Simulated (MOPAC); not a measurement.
# SiH2IOF (SMILES O[SiH](F)I) at MNDOD

Aim: the vertical ionisation energy of SiH2IOF at MNDOD, from 2 runs. 

Program for the calculation: MOPAC 23.2.5.

12 further runs of the same task are left out: 12 set aside as unsound or not needed.

### Step 1. The molecule

SiH2IOF has 6 atoms, charge 0, and is taken as a singlet. As SMILES, `O[SiH](F)I`. The shape was relaxed beforehand at MNDOD. This is one conformer, not always the lowest.

Bond lengths: O1–Si2 1.686 Å, Si2–F3 1.683 Å, Si2–I4 2.463 Å, O1–H5 0.945 Å, Si2–H6 1.408 Å. Angles: O1–Si2–F3 110.0°, O1–Si2–I4 112.2°, F3–Si2–I4 107.4°, O1–Si2–H6 109.4°, F3–Si2–H6 110.7°, I4–Si2–H6 107.1°, Si2–O1–H5 131.6°.

### Step 2. The harmonic vibrations at MNDOD

Contents of calc.mop:

```
MNDOD SINGLET FORCE THERMO THREADS=1 AUX(PRECISION=6)
FH2IOSi, MNDOD

O     -0.951693 +1     0.575518 +1    -0.862542 +1
Si     0.374247 +1     0.103387 +1     0.066456 +1
F      0.330304 +1     0.868016 +1     1.565322 +1
I      0.404732 +1    -2.324910 +1     0.478495 +1
H     -1.872716 +1     0.380946 +1    -0.785178 +1
H      1.562024 +1     0.421847 +1    -0.619421 +1
```

Launch:

```console
$ mopac calc.mop
```

calc.out (excerpt; [...] marks lines left out):

```text
MOPAC v23.2.5
MNDOD CALCULATION RESULTS
[...]
           Empirical Formula: H2 O Si F I  =     6 atoms
      MOLECULAR POINT GROUP   :   C1
[...]
 DIPOLE           X         Y         Z       TOTAL
 POINT-CHG.    -2.000     0.557    -0.944     2.281
 HYBRID        -0.255     0.231     0.236     0.417
 SUM           -2.255     0.788    -0.708     2.492
          GRADIENT NORM =   0.00756
[...]
          ZERO POINT ENERGY      17.236 KCAL/MOL
[...]
 FREQUENCY           150.13         Si2 -- I 4         +24.1% (165.0%)      0.4%
[...]
 FREQUENCY           183.09         O 1 -- Si2         +22.7% ( 86.8%)      1.0%
[...]
 FREQUENCY           964.94         Si2 -- F 3         +42.2% ( 80.5%)     91.6%
[...]
 FREQUENCY          1043.08         O 1 -- Si2         +39.5% ( 85.5%)     92.3%
[...]
 FREQUENCY          2388.88         Si2 -- H 6         +99.4% (100.0%)    100.0%
[...]
 FREQUENCY          3992.86         O 1 -- H 5         +99.6% (100.0%)     99.9%
[...]
   TEMP. (K)   PARTITION FUNCTION   H.O.F.    ENTHALPY  HEAT CAPACITY ENTROPY
                                   KCAL/MOL   CAL/MOLE    CAL/K/MOL  CAL/K/MOL
 298.00  VIB.     0.9034D+01                  1781.0376    11.4141    10.3507
         ROT.     0.2668D+06                   888.3052     2.9809    27.8103
         INT.     0.2411D+07                  2669.3428    14.3950    38.1610
         TRA.     0.2572D+28                  1480.5087     4.9681    41.6603
         TOT.                     -161.445    4149.8515    19.3631    79.8213
 200.00  VIB.     0.3336D+01                   804.2315     8.4244     6.4156
         ROT.     0.1467D+06                   596.1780     2.9809    26.6216
[...]
           FORCE CONSTANT IN CARTESIAN COORDINATES (Millidynes/A)
    ATOM   CHEMICAL       X               Y               Z
   NUMBER   SYMBOL  FORCE CONSTANT  FORCE CONSTANT  FORCE CONSTANT
      1       O        9.463404        0.854501        4.812661
      2      Si        7.654559        7.262940        4.084012
      3       F        1.111798        5.985599        0.296400
      4       I        0.412404        0.535454        1.389907
      5       H        4.445110        0.540287        4.323770
      6       H        0.754798        1.127682        2.211383
[...]
 * JOB ENDED NORMALLY *
[...]
```

Run time: 0.14 s. Hardware: 1 thread of Arm Neoverse V2, shared host.

### Step 3. The doublet cation: the energy at MNDOD

Contents of calc.mop:

```
MNDOD CHARGE=1 DISP 1SCF DOUBLET UHF AUX(PRECISION=9) THREADS=1
FH2IOSi energy

O -0.951693 1 0.575518 1 -0.862542 1
Si 0.374247 1 0.103387 1 0.066456 1
F 0.330304 1 0.868016 1 1.565322 1
I 0.404732 1 -2.324910 1 0.478495 1
H -1.872716 1 0.380946 1 -0.785178 1
H 1.562024 1 0.421847 1 -0.619421 1
```

Launch:

```console
$ mopac calc.mop
```

calc.out (excerpt; [...] marks lines left out):

```text
MOPAC v23.2.5
MNDOD CALCULATION RESULTS
[...]
           Empirical Formula: H2 O Si F I  =     6 atoms
      MOLECULAR POINT GROUP   :   C1
[...]
     SCF FIELD WAS ACHIEVED
[...]
                              SUM =         66.99002 KCAL/MOL = FINAL HEAT OF FORMATION
          TOTAL ENERGY            =      -1140.62212 EV
          ELECTRONIC ENERGY       =      -2544.69242 EV
          CORE-CORE REPULSION     =       1404.07030 EV
          COSMO AREA              =        124.09 SQUARE ANGSTROMS
          COSMO VOLUME            =        115.13 CUBIC ANGSTROMS
          IONIZATION POTENTIAL    =         15.940965 EV
          ALPHA SOMO LUMO (EV)    =        -16.434 -6.888
          BETA  SOMO LUMO (EV)    =        -15.941 -9.723
          NO. OF ALPHA ELECTRONS  =         13
          NO. OF BETA  ELECTRONS  =         12
          MOLECULAR WEIGHT        =        192.0036         POINT GROUP:  C1
[...]
                             CARTESIAN COORDINATES
   1    O       -0.951693000     0.575518000    -0.862542000
   2   Si        0.374247000     0.103387000     0.066456000
   3    F        0.330304000     0.868016000     1.565322000
   4    I        0.404732000    -2.324910000     0.478495000
   5    H       -1.872716000     0.380946000    -0.785178000
   6    H        1.562024000     0.421847000    -0.619421000
           Empirical Formula: H2 O Si F I  =     6 atoms
      MOLECULAR POINT GROUP   :   C1
[...]
              NET ATOMIC CHARGES AND DIPOLE CONTRIBUTIONS
  ATOM NO.   TYPE          CHARGE      No. of ELECS.   s-Pop       p-Pop       d-Pop
    1          O          -0.400275        6.4003     1.73731     4.66297
    2         Si           0.886852        3.1131     0.97397     1.62750     0.51168
    3          F          -0.232795        7.2328     1.82914     5.40366
    4          I           0.584509        6.4155     1.91741     4.48033     0.01776
    5          H           0.300296        0.6997     0.69970
    6          H          -0.138587        1.1386     1.13859
 DIPOLE           X         Y         Z       TOTAL
 POINT-CHG.    -0.866    -1.250    -1.115     1.886
 HYBRID        -0.384     0.194     0.196     0.473
 SUM           -1.250    -1.056    -0.919     1.877
[...]
                    (S**2)  =    0.753064
[...]
 * JOB ENDED NORMALLY *
[...]
```

Run time: 0.14 s. Hardware: 1 thread of Arm Neoverse V2, shared host.

### Step 4. Summary of results

Level: MNDOD.

| quantity | value |
| --- | --- |
| run 2, MNDOD: heat of formation | -161.4 kcal/mol |
| run 2, MNDOD: lowest harmonic wavenumber | 150 cm⁻¹ |
| run 2, MNDOD: highest harmonic wavenumber | 3993 cm⁻¹ |
| run 2, MNDOD: zero-point energy | 72.1 kJ/mol |
| doublet cation: total energy | -41.91709 Eh |
| doublet cation: HOMO energy (over α and β) | -15.94 eV |
| doublet cation: LUMO energy (over α and β) | -9.72 eV |
| doublet cation: heat of formation | 67.0 kcal/mol |
| doublet cation: ⟨S²⟩ | 0.753 |
| vertical ionisation energy (to the doublet cation) | 9.906 eV |

In words: The vertical ionisation energy comes to 9.91 eV (228 kcal/mol). All 12 modes (run 2, MNDOD) are real, so the shape is a minimum at this level.
